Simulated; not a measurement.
**Si2NiPt: a closer look at a trial structure**

The task, for Si2NiPt: get its elastic tensor and see how the gap depends on the functional.

Computed with an electronic-structure code (DFT PBE, scalar-relativistic, plane waves, PAW, unless a step names another level, unless a step's input says otherwise).

1 further run of the same task is left out (set aside as unsound or not needed).

**1. Starting point**

Symmetry: P4mm, No. 99, tetragonal system. The conventional cell has a = 3.308 Å, b = 3.308 Å, c = 4.885 Å, α = 90.00°, β = 90.00°, γ = 90.00°. Around Si (site symmetry 4mm) lie 2 Pt at 2.42 to 2.46 Å and 4 Ni at 2.47 Å. Around Si (site symmetry 4mm) lie 2 Ni at 2.32 to 2.57 Å and 4 Pt at 2.52 Å. Ni (site symmetry 4mm) has 6 Si at 2.32 to 2.57 Å as nearest neighbours. Pt (site symmetry 4mm) has 6 Si at 2.42 to 2.52 Å as nearest neighbours.

Structure file:

```
CELL_PARAMETERS angstrom
3.30848 0.00000 0.00000
0.00000 3.30848 0.00000
0.00000 0.00000 4.88469
ATOMIC_POSITIONS crystal
Si 0.50000 0.50000 0.83542
Si 0.00000 0.00000 0.14974
Ni 0.00000 0.00000 0.67544
Pt 0.50000 0.50000 0.33939
```

It is the end of an earlier relaxation with the same method, from a generated guess; it is a trial structure. At a tolerance of 0.05 Å it has space group P4mm (No. 99); it has 13.37 Å³/atom, an uncorrected energy of -0.49 eV/atom over the elements and, on its mesh, gap none (metal).

**2. Elastic constants, atoms relaxed**

Input file input.yaml:

```yaml
crystal:
  lattice:
    - [3.3078981949, 0.0, 0.0]
    - [0.0, 3.3078981949, 0.0]
    - [0.0, 0.0, 4.8895862968]
  atoms:
    - { symbol: Si, position: [0.5, 0.5, 0.8355636162] }
    - { symbol: Si, position: [0.0, 0.0, 0.1493492556] }
    - { symbol: Ni, position: [0.0, 0.0, 0.6759022467] }
    - { symbol: Pt, position: [0.5, 0.5, 0.3391848814] }
basis:
  ecutwfc: 420
kpoints:
  mp_grid: { grid: [14, 14, 10] }
hamiltonian:
  xc: pbe
scf:
  occupations: { method: fermi_dirac, width: 0.15 }
output:
  forces: true
  stress: true
  eigenvalues: true
elastic:
  mode: relaxed_ion
  amplitude: 0.005
  stencil: two_point
```

Run with:

```bash
dft run input.yaml --threads 4 --pin off --max-ram 8192MiB --backend cpu --events-out ev --progress --plain --runs-dir out
```

Log:

```text
Warning: RAYON_NUM_THREADS=4 ignored (pool sized by the plan → 4); use --threads N
band count auto-derived: 29 (N_el = 44.0; filled up to band 22; 27 by the electrons, moments and atoms)
Engine: dft, x86_64-unknown-linux-gnu
Pseudopotentials: kind: paw
Pseudopotential: Si, paw, valence charge 4, recommended cutoff 420 eV (normal), Si.paw
Pseudopotential: Ni, paw, valence charge 18, recommended cutoff 420 eV (normal), Ni.paw
Pseudopotential: Pt, paw, valence charge 18, recommended cutoff 420 eV (normal), Pt.paw
Functional definition: PBE
  parameter kappa = 0.804
  parameter beta = 0.06672455060314922
  exchange = pbe_x(kappa = kappa, mu = beta*pi^2/3)
  correlation = pbe_c(beta = beta)
Crystal: 4 atoms, lattice volume = 53.503 Å³
Basis set: ecut = 420 eV, 1057 PW (Γ), exchange–correlation on 48×48×72 points (8 copies of the dense FFT grid, shifted against one another)
Bands: 29, of which v1, the nominal top of the filled ones, is band 22 counted from 1 (21 counted from 0)
Symmetry: 8 space group operations
Space group: P4mm (ITA 99), of the structure as read, at distance tolerance 3.8e-5 Å
k-points: 216 of 1960 (time reversal used)
Non-local potential: Si, projectors of the file, l = 0: 2, l = 1: 2, l = 2: 2
Non-local potential: Ni, projectors of the file, l = 0: 3, l = 1: 2, l = 2: 3, l = 3: 1
Non-local potential: Pt, projectors of the file, l = 0: 3, l = 1: 2, l = 2: 2, l = 3: 1
PAW form: soft (Blöchl's): semilocal exchange-correlation on the pseudo side does not see the compensation charge
PAW one-centre angular grid: Si, 110 points (default); XC on 64 Gauss nodes
PAW one-centre angular grid: Ni, 590 points (default); XC on 64 Gauss nodes
PAW one-centre angular grid: Pt, 590 points (default); XC on 64 Gauss nodes
Initial density: superposition of atomic densities (neutral atoms: chi_scale 0, normalization atom), corrected by the library's trained network
Initial wavefunctions: pseudopotential atomic-orbital guess
Functional: x = pbe(κ = 0.804, μ = 0.2195149727645171), c = pbe(β = 0.06672455060314922)
SCF iter   1: F=—  HF=-19636.342088 eV  |F-HF|=—  |Δ(HF+E_count)|=         —  Δρ=6.65e-3  dr2=2.52e-2  ethr=1.77e-3  ⟨swp⟩=5.3  Hψ=26597  notcnv=0
preconditioner: auto → Kerker (q_TF=auto, 2.641 Å⁻¹)  [metal: Δε(μ)=0.008 eV  Ē_g=8.873 eV  σ=0.150 eV  W_gap=0.01  n_scr=16 (ndim 8)  ℏωp=26.9 eV  f_vac=0.000  D(μ)=1.05/eV (n_scr^D=2)]
SCF iter   2: F=—  HF=-19636.340566 eV  |F-HF|=—  |Δ(HF+E_count)|=   1.52e-3  Δρ=2.93e-3  dr2=6.41e-3  ethr=5.72e-5  ⟨swp⟩=1.0  Hψ=8001  notcnv=0
SCF iter   3: F=—  HF=-19636.339694 eV  |F-HF|=—  |Δ(HF+E_count)|=   8.72e-4  Δρ=1.28e-3  dr2=1.11e-3  ethr=1.46e-5  ⟨swp⟩=2.0  Hψ=9719  notcnv=0
SCF iter   4: F=—  HF=-19636.339563 eV  |F-HF|=—  |Δ(HF+E_count)|=   1.32e-4  Δρ=2.44e-4  dr2=5.40e-5  ethr=2.53e-6  ⟨swp⟩=1.0  Hψ=6242  notcnv=0
SCF iter   5: F=—  HF=-19636.339574 eV  |F-HF|=—  |Δ(HF+E_count)|=   1.17e-5  Δρ=5.59e-5  dr2=2.59e-6  ethr=1.23e-7  ⟨swp⟩=2.5  Hψ=10356  notcnv=0
SCF iter   6: F=—  HF=-19636.339581 eV  |F-HF|=—  |Δ(HF+E_count)|=   6.97e-6  Δρ=1.89e-5  dr2=2.53e-7  ethr=5.89e-9  ⟨swp⟩=2.2  Hψ=9477  notcnv=0
SCF iter   7: F=—  HF=-19636.339581 eV  |F-HF|=—  |Δ(HF+E_count)|=   2.90e-8  Δρ=5.40e-6  dr2=1.28e-8  ethr=5.76e-10  ⟨swp⟩=2.0  Hψ=8904  notcnv=0
SCF iter   8: F=—  HF=-19636.339581 eV  |F-HF|=—  |Δ(HF+E_count)|=  8.40e-10  Δρ=7.48e-7  dr2=2.09e-10  ethr=2.91e-11  ⟨swp⟩=2.2  Hψ=10656  notcnv=0
SCF iter   9: F=—  HF=-19636.339581 eV  |F-HF|=—  |Δ(HF+E_count)|=  1.82e-11  Δρ=2.45e-7  dr2=2.70e-11  ethr=4.75e-13 (applied; sched 1.00e-12)  ⟨swp⟩=2.1  Hψ=10937  notcnv=0
SCF iter  10: F=—  HF=-19636.339581 eV  |F-HF|=—  |Δ(HF+E_count)|=    0.00e0  Δρ=4.00e-8  dr2=7.22e-13  ethr=6.13e-14 (applied; sched 1.00e-12)  ⟨swp⟩=2.1  Hψ=7352  notcnv=0  defer=7
SCF iter  11: F=-19636.339581 eV  HF=-19636.339581 eV  |F-HF|=0.00e0  |Δ(HF+E_count)|=    0.00e0  Δρ=1.47e-8  dr2=8.25e-14  ethr=1.00e-12  ⟨swp⟩=4.5  Hψ=22327  notcnv=0
SCF 1 converged in 11 iterations: F = -19636.339581 eV  dr2 = 8.25e-14
relax step   1: F+E_penalty+E_count = -19636.33958144 eV  Δ(F+E_penalty+E_count) = +0.000e0 eV  max|allowed force component| = 4.488e-4 eV/Å  Δτ_max = 0.0000 Å  (11 SCF iters, accepted)
[... from here on, the SCF cycles and remarks between the steps are left out ...]
relax step   2: F+E_penalty+E_count = -19636.33958145 eV  Δ(F+E_penalty+E_count) = -8.251e-9 eV  max|allowed force component| = 1.478e-4 eV/Å  Δτ_max = 0.0000 Å  (8 SCF iters, accepted)
relax step   3: F+E_penalty+E_count = -19636.33958145 eV  Δ(F+E_penalty+E_count) = -1.011e-9 eV  max|allowed force component| = 1.541e-5 eV/Å  Δτ_max = 0.0000 Å  (10 SCF iters, accepted)
relax step   1: F+E_penalty+E_count = -19636.33872495 eV  Δ(F+E_penalty+E_count) = +0.000e0 eV  max|allowed force component| = 3.038e-2 eV/Å  Δτ_max = 0.0000 Å  (13 SCF iters, accepted)
relax step   2: F+E_penalty+E_count = -19636.33877379 eV  Δ(F+E_penalty+E_count) = -4.884e-5 eV  max|allowed force component| = 5.430e-3 eV/Å  Δτ_max = 0.0021 Å  (9 SCF iters, accepted)
relax step   3: F+E_penalty+E_count = -19636.33877547 eV  Δ(F+E_penalty+E_count) = -1.674e-6 eV  max|allowed force component| = 4.244e-4 eV/Å  Δτ_max = 0.0004 Å  (9 SCF iters, accepted)
relax step   4: F+E_penalty+E_count = -19636.33877548 eV  Δ(F+E_penalty+E_count) = -1.171e-8 eV  max|allowed force component| = 1.876e-6 eV/Å  Δτ_max = 0.0000 Å  (8 SCF iters, accepted)
relax step   1: F+E_penalty+E_count = -19636.33872577 eV  Δ(F+E_penalty+E_count) = +0.000e0 eV  max|allowed force component| = 2.956e-2 eV/Å  Δτ_max = 0.0000 Å  (13 SCF iters, accepted)
relax step   2: F+E_penalty+E_count = -19636.33877459 eV  Δ(F+E_penalty+E_count) = -4.882e-5 eV  max|allowed force component| = 7.600e-4 eV/Å  Δτ_max = 0.0023 Å  (9 SCF iters, accepted)
relax step   3: F+E_penalty+E_count = -19636.33877463 eV  Δ(F+E_penalty+E_count) = -3.362e-8 eV  max|allowed force component| = 1.339e-6 eV/Å  Δτ_max = 0.0001 Å  (11 SCF iters, accepted)
relax step   1: F+E_penalty+E_count = -19636.33781690 eV  Δ(F+E_penalty+E_count) = +0.000e0 eV  max|allowed force component| = 6.902e-2 eV/Å  Δτ_max = 0.0000 Å  (13 SCF iters, accepted)
relax step   2: F+E_penalty+E_count = -19636.33807133 eV  Δ(F+E_penalty+E_count) = -2.544e-4 eV  max|allowed force component| = 1.437e-2 eV/Å  Δτ_max = 0.0046 Å  (11 SCF iters, accepted)
relax step   3: F+E_penalty+E_count = -19636.33808605 eV  Δ(F+E_penalty+E_count) = -1.472e-5 eV  max|allowed force component| = 1.681e-3 eV/Å  Δτ_max = 0.0010 Å  (9 SCF iters, accepted)
relax step   4: F+E_penalty+E_count = -19636.33808622 eV  Δ(F+E_penalty+E_count) = -1.658e-7 eV  max|allowed force component| = 2.750e-5 eV/Å  Δτ_max = 0.0001 Å  (8 SCF iters, accepted)
relax step   1: F+E_penalty+E_count = -19636.33789903 eV  Δ(F+E_penalty+E_count) = +0.000e0 eV  max|allowed force component| = 6.604e-2 eV/Å  Δτ_max = 0.0000 Å  (13 SCF iters, accepted)
relax step   2: F+E_penalty+E_count = -19636.33816207 eV  Δ(F+E_penalty+E_count) = -2.630e-4 eV  max|allowed force component| = 4.524e-3 eV/Å  Δτ_max = 0.0054 Å  (11 SCF iters, accepted)
relax step   3: F+E_penalty+E_count = -19636.33816324 eV  Δ(F+E_penalty+E_count) = -1.169e-6 eV  max|allowed force component| = 7.354e-5 eV/Å  Δτ_max = 0.0004 Å  (9 SCF iters, accepted)
relax step   4: F+E_penalty+E_count = -19636.33816324 eV  Δ(F+E_penalty+E_count) = -3.638e-10 eV  max|allowed force component| = 4.157e-6 eV/Å  Δτ_max = 0.0000 Å  (12 SCF iters, accepted)
relax step   1: F+E_penalty+E_count = -19636.33918694 eV  Δ(F+E_penalty+E_count) = +0.000e0 eV  max|allowed force component| = 1.379e-2 eV/Å  Δτ_max = 0.0000 Å  (11 SCF iters, accepted)
relax step   2: F+E_penalty+E_count = -19636.33920165 eV  Δ(F+E_penalty+E_count) = -1.470e-5 eV  max|allowed force component| = 4.844e-3 eV/Å  Δτ_max = 0.0013 Å  (8 SCF iters, accepted)
relax step   3: F+E_penalty+E_count = -19636.33920451 eV  Δ(F+E_penalty+E_count) = -2.865e-6 eV  max|allowed force component| = 2.365e-3 eV/Å  Δτ_max = 0.0007 Å  (8 SCF iters, accepted)
relax step   4: F+E_penalty+E_count = -19636.33920503 eV  Δ(F+E_penalty+E_count) = -5.216e-7 eV  max|allowed force component| = 1.878e-3 eV/Å  Δτ_max = 0.0006 Å  (8 SCF iters, accepted)
relax step   5: F+E_penalty+E_count = -19636.33920539 eV  Δ(F+E_penalty+E_count) = -3.536e-7 eV  max|allowed force component| = 4.753e-5 eV/Å  Δτ_max = 0.0003 Å  (8 SCF iters, accepted)
relax step   1: F+E_penalty+E_count = -19636.33918694 eV  Δ(F+E_penalty+E_count) = +0.000e0 eV  max|allowed force component| = 1.379e-2 eV/Å  Δτ_max = 0.0000 Å  (11 SCF iters, accepted)
relax step   2: F+E_penalty+E_count = -19636.33920538 eV  Δ(F+E_penalty+E_count) = -1.844e-5 eV  max|allowed force component| = 2.289e-4 eV/Å  Δτ_max = 0.0021 Å  (8 SCF iters, accepted)
relax step   3: F+E_penalty+E_count = -19636.33920539 eV  Δ(F+E_penalty+E_count) = -8.382e-9 eV  max|allowed force component| = 1.348e-4 eV/Å  Δτ_max = 0.0000 Å  (12 SCF iters, accepted)
relax step   4: F+E_penalty+E_count = -19636.33920539 eV  Δ(F+E_penalty+E_count) = -1.150e-9 eV  max|allowed force component| = 1.378e-5 eV/Å  Δτ_max = 0.0000 Å  (12 SCF iters, accepted)
relax step   1: F+E_penalty+E_count = -19636.33917567 eV  Δ(F+E_penalty+E_count) = +0.000e0 eV  max|allowed force component| = 3.313e-4 eV/Å  Δτ_max = 0.0000 Å  (10 SCF iters, accepted)
relax step   2: F+E_penalty+E_count = -19636.33917567 eV  Δ(F+E_penalty+E_count) = -5.672e-9 eV  max|allowed force component| = 6.500e-5 eV/Å  Δτ_max = 0.0000 Å  (12 SCF iters, accepted)
relax step   3: F+E_penalty+E_count = -19636.33917567 eV  Δ(F+E_penalty+E_count) = -2.656e-10 eV  max|allowed force component| = 5.740e-6 eV/Å  Δτ_max = 0.0000 Å  (11 SCF iters, accepted)
relax step   1: F+E_penalty+E_count = -19636.33917567 eV  Δ(F+E_penalty+E_count) = +0.000e0 eV  max|allowed force component| = 3.313e-4 eV/Å  Δτ_max = 0.0000 Å  (10 SCF iters, accepted)
relax step   2: F+E_penalty+E_count = -19636.33917567 eV  Δ(F+E_penalty+E_count) = -4.136e-9 eV  max|allowed force component| = 1.753e-4 eV/Å  Δτ_max = 0.0000 Å  (11 SCF iters, accepted)
relax step   3: F+E_penalty+E_count = -19636.33917567 eV  Δ(F+E_penalty+E_count) = -1.808e-9 eV  max|allowed force component| = 1.235e-5 eV/Å  Δτ_max = 0.0000 Å  (11 SCF iters, accepted)
iter 1 solved again at ethr=4.19e-12 eV; its pass at ethr=3.10e-3 eV (dr2=1.84e-9 eV) is discarded
SCF iter   1: F=—  HF=-19636.339149 eV  |F-HF|=—  |Δ(HF+E_count)|=         —  Δρ=2.09e-6  dr2=2.14e-9  ethr=4.19e-12  ⟨swp⟩=2.1  Hψ=43170  notcnv=0
SCF iter   2: F=—  HF=-19636.339176 eV  |F-HF|=—  |Δ(HF+E_count)|=   2.66e-5  Δρ=8.88e-7  dr2=3.10e-10  ethr=4.19e-12  ⟨swp⟩=3.0  Hψ=22043  notcnv=0
SCF iter   3: F=—  HF=-19636.339176 eV  |F-HF|=—  |Δ(HF+E_count)|=  7.28e-12  Δρ=5.94e-7  dr2=1.48e-10  ethr=7.05e-13 (applied; sched 1.00e-12)  ⟨swp⟩=1.0  Hψ=9918  notcnv=0
SCF iter   4: F=—  HF=-19636.339176 eV  |F-HF|=—  |Δ(HF+E_count)|=  7.28e-12  Δρ=3.54e-7  dr2=5.87e-11  ethr=3.36e-13 (applied; sched 1.00e-12)  ⟨swp⟩=1.0  Hψ=9918  notcnv=0
SCF iter   5: F=—  HF=-19636.339176 eV  |F-HF|=—  |Δ(HF+E_count)|=  3.64e-12  Δρ=2.86e-7  dr2=3.94e-11  ethr=1.33e-13 (applied; sched 1.00e-12)  ⟨swp⟩=1.0  Hψ=9918  notcnv=0
SCF iter   6: F=—  HF=-19636.339176 eV  |F-HF|=—  |Δ(HF+E_count)|=  1.46e-11  Δρ=2.17e-7  dr2=2.30e-11  ethr=8.96e-14 (applied; sched 1.00e-12)  ⟨swp⟩=1.0  Hψ=9918  notcnv=0
SCF iter   7: F=—  HF=-19636.339176 eV  |F-HF|=—  |Δ(HF+E_count)|=  1.09e-11  Δρ=1.55e-7  dr2=1.18e-11  ethr=5.22e-14 (applied; sched 1.00e-12)  ⟨swp⟩=1.0  Hψ=9918  notcnv=0
SCF iter   8: F=—  HF=-19636.339176 eV  |F-HF|=—  |Δ(HF+E_count)|=  3.64e-12  Δρ=1.36e-7  dr2=9.06e-12  ethr=2.67e-14 (applied; sched 1.00e-12)  ⟨swp⟩=1.0  Hψ=9918  notcnv=0
SCF iter   9: F=—  HF=-19636.339176 eV  |F-HF|=—  |Δ(HF+E_count)|=  3.64e-12  Δρ=9.70e-8  dr2=4.59e-12  ethr=2.06e-14 (applied; sched 1.00e-12)  ⟨swp⟩=1.0  Hψ=9918  notcnv=0
iter 10 did not close the SCF: its close was put off for the readings that it lacked (scf_convergence_deferred on its scf_iter line)
SCF iter  10: F=-19636.339176 eV  HF=-19636.339176 eV  |F-HF|=7.28e-12  |Δ(HF+E_count)|=  7.28e-12  Δρ=8.19e-10  dr2=5.70e-16  ethr=1.04e-14 (applied; sched 1.00e-12)  ⟨swp⟩=2.1  Hψ=13273  notcnv=0
iter 11 did not close the SCF: its close was put off for the readings that it lacked (scf_convergence_deferred on its scf_iter line)
SCF iter  11: F=-19636.339176 eV  HF=-19636.339176 eV  |F-HF|=3.64e-12  |Δ(HF+E_count)|=  3.64e-12  Δρ=6.62e-10  dr2=3.08e-16  ethr=2.27e-16 (applied; sched 1.00e-12)  ⟨swp⟩=1.4  Hψ=10264  notcnv=0
iter 12 did not close the SCF: its close was put off for the readings that it lacked (scf_convergence_deferred on its scf_iter line)
SCF iter  12: F=-19636.339176 eV  HF=-19636.339176 eV  |F-HF|=0.00e0  |Δ(HF+E_count)|=  3.64e-12  Δρ=3.62e-10  dr2=5.73e-17  ethr=2.27e-16 (applied; sched 1.00e-12)  ⟨swp⟩=1.0  Hψ=9918  notcnv=0
iter 13 did not close the SCF: its close was put off for the readings that it lacked (scf_convergence_deferred on its scf_iter line)
SCF iter  13: F=-19636.339176 eV  HF=-19636.339176 eV  |F-HF|=0.00e0  |Δ(HF+E_count)|=  3.64e-12  Δρ=7.48e-11  dr2=4.35e-18  ethr=2.27e-16 (applied; sched 1.00e-12)  ⟨swp⟩=1.0  Hψ=9918  notcnv=0
SCF iter  14: F=-19636.339176 eV  HF=-19636.339176 eV  |F-HF|=3.64e-12  |Δ(HF+E_count)|=  7.28e-12  Δρ=3.01e-11  dr2=4.73e-19  ethr=1.00e-12  ⟨swp⟩=1.7  Hψ=21521  notcnv=0
SCF 42 converged in 14 iterations: F = -19636.339176 eV  dr2 = 4.73e-19
SCF converged after 14 iterations
Free energy (F): -19636.339581 eV
Harris-Foulkes:  -19636.339581 eV  (|F-HF|=3.64e-12)
Internal energy: -19636.260442 eV  (E = F + TS)
E sigma→0 (E₀):  -19636.300012 eV
Entropy (-TS):   -0.079139 eV (-19.785 meV/atom)
Fermi energy:    16.696079 eV
--- Per-component energies (eV) ---
  E_band       = -512.928959
  E_kinetic    = 1009.291716
  E_local      = -6656.198326  (includes V_loc(G=0)·N_el)
  E_nonlocal   = 885.038842
  E_hartree    = 2791.817653
  E_xc         = -460.841376
  E_vxc        = -511.041073  (∫ρ·V_xc dr)
  E_paw        = -12111.403698  (= ΣΔE_a)
  E_vpaw       = -823.656162  (= ΣTr[D̂ρ^β])
  E_aug_tail   = 0.000738  (compensation charges beyond the density's cutoff)
  E_ewald      = -5093.965991
  E_smearing   = -0.079139  (= −TS)
  E_closure    = 0.000000  (closes the sum)
  Σ components = -19636.339581   (vs F -19636.339581, Δ=0.00e0)
--- Forces (eV/Å), atoms counted from 1 ---
  atom   1  Si     0.00000000     0.00000000     0.00000568
  atom   2  Si    -0.00000000     0.00000000     0.00001505
  atom   3  Ni     0.00000000     0.00000000    -0.00001539
  atom   4  Pt    -0.00000000     0.00000000    -0.00000529
  max |Σ_I F_I| component: 4.44e-8 eV/Å
--- Stress (GPa, compression-positive) ---
       -0.002454       0.000000      -0.000000
        0.000000      -0.002454       0.000000
       -0.000000       0.000000       0.004395
  P = ⅓ Tr σ = -0.0002 GPa (-0.002 kbar)
--- Band table (eV; the first three rows and the last of 216) ---
  k-point 0: bands = ["-87.1375", "-82.9161", "-47.6387", "-47.4971", "-47.4971", "-37.2939", "-37.0919", "-37.0919", "3.1214", "7.6533", "10.2659", "10.8755", "12.0161", "12.0161", "12.6990", "13.4505", "13.8643", "14.1681", "14.1681", "14.4893", "14.5503", "16.0415", "16.0415", "19.2341", "21.4312", "21.6317", "21.6317", "23.2152", "24.1747"]
[... 3 lines left out ...]
--- Elastic constants: 4 strain directions × 2 members + reference (group order 8) ---
  dense FFT box of the reference and of every strained cell: 24×24×36
  strains applied: 11, 33, 23, 12; error gains: componentwise 1.00 (the most a stress slope's error grows in a printed constant), spectral 1.41 (1 for all six strains in a standard setting)
  reference relaxed by the batch: 3 steps; max|allowed force component| 4.49e-4 eV/Å at the deck's positions, 1.54e-5 at the last accepted step, 1.54e-5 by the solve of record
  largest displacement 2.8e-5 Å; the constants are those of the deck's cell at these positions:
  atoms:
    - { symbol: Si, position: [0.5, 0.5, 0.8355578342705454] }
    - { symbol: Si, position: [-6.4044381477405285e-34, 0.0, 0.14935365412102783] }
    - { symbol: Ni, position: [5.239994848151341e-34, 0.0, 0.6759042095085811] }
    - { symbol: Pt, position: [0.5, 0.5, 0.33918430199984584] }
  C = ∂σ_k/∂η_j (tension-positive GPa; Voigt order 11 22 33 23 13 12):
       192.568    155.046    128.736      0.000      0.000      0.000
       155.046    192.568    128.736      0.000      0.000      0.000
       128.784    128.784    348.507      0.000      0.000      0.000
         0.000      0.000      0.000     89.635      0.000      0.000
         0.000      0.000      0.000      0.000     89.635      0.000
         0.000      0.000      0.000      0.000      0.000     96.108
  reference stress σ⁰ (GPa):      0.002      0.002     -0.004     -0.000      0.000     -0.000
  C* (energy form; C + prestress term) asymmetry max|C*_kj − C*_jk| = 4.103e-2 GPa — a small one proves nothing (zero by symmetry where the batch's group is 432, −43m or m−3m); a large one is finite-difference/SCF noise where every solve meets its electron count
  moduli (Voigt/Reuss/Hill, GPa): K = 173.20/166.14/169.67   G = 76.48/51.11/63.80   E = 170.07   ν = 0.333
  mechanically stable: yes (min eigenvalue of sym C = 37.52 GPa)
  the stresses are not corrected for the forces that the relaxations left standing (`elastic.f_tol`)
  strain η (Voigt 11):  stress-route row diagonal C_11 = 192.57 GPa, energy-path curvature d²(F+E_count+ΔE)/dδ²/Ω₀ = 192.56 GPa
         δ    σ_11 (GPa)             F (eV)   n_scf  n_hpsi   n_pw
    -5.000e-3      -0.9700      -19636.3387755      14  227422   1068   relax 4 steps, max|allowed force component| 1.88e-6 eV/Å
     5.000e-3       0.9557      -19636.3387746      14  227334   1072   relax 3 steps, max|allowed force component| 1.34e-6 eV/Å
  strain η (Voigt 33):  stress-route row diagonal C_33 = 348.51 GPa, energy-path curvature d²(F+E_count+ΔE)/dδ²/Ω₀ = 348.38 GPa
         δ    σ_33 (GPa)             F (eV)   n_scf  n_hpsi   n_pw
    -5.000e-3      -1.8070      -19636.3380862      14  127778   1064   relax 4 steps, max|allowed force component| 2.75e-5 eV/Å
     5.000e-3       1.6780      -19636.3381632      14  127997   1080   relax 4 steps, max|allowed force component| 4.16e-6 eV/Å
  strain η (Voigt 23):  stress-route row diagonal C_44 = 89.64 GPa, energy-path curvature d²(F+E_count+ΔE)/dδ²/Ω₀ = 89.64 GPa
         δ    σ_23 (GPa)             F (eV)   n_scf  n_hpsi   n_pw
    -5.000e-3      -0.4482      -19636.3392054      14  340967   1068   relax 5 steps, max|allowed force component| 4.75e-5 eV/Å
     5.000e-3       0.4482      -19636.3392054      14  341140   1068   relax 4 steps, max|allowed force component| 1.38e-5 eV/Å
  strain η (Voigt 12):  stress-route row diagonal C_66 = 96.11 GPa, energy-path curvature d²(F+E_count+ΔE)/dδ²/Ω₀ = 96.08 GPa
         δ    σ_12 (GPa)             F (eV)   n_scf  n_hpsi   n_pw
    -5.000e-3      -0.4805      -19636.3391757      14  202611   1068   relax 3 steps, max|allowed force component| 5.74e-6 eV/Å
     5.000e-3       0.4805      -19636.3391757      14  202666   1068   relax 3 steps, max|allowed force component| 1.24e-5 eV/Å
```

Run time: 14 min. Hardware: 4 threads of Intel Xeon at 2.70GHz, shared host; peak memory 1.2 GiB.

What follows for a polycrystal (Hill averages; density 9.620 g/cm³):

| quantity | value |
| --- | --- |
| bulk modulus B | 169.7 GPa |
| shear modulus G | 63.8 GPa |
| B/G | 2.66 |
| universal anisotropy index | 2.52 |
| sound speeds v_l, v_t | 5146, 2575 m/s |
| Debye temperature Θ | 362 K |

Young's modulus by Cartesian direction:

```csv
direction,E (GPa)
"(1, 0, 0)",65
"(0, 1, 0)",65
"(0, 0, 1)",253
"(1, 1, 0)",218
"(1, 0, 1)",146
"(0, 1, 1)",146
"(1, 1, 1)",232
```

(Part 1 of 2 ends here.)
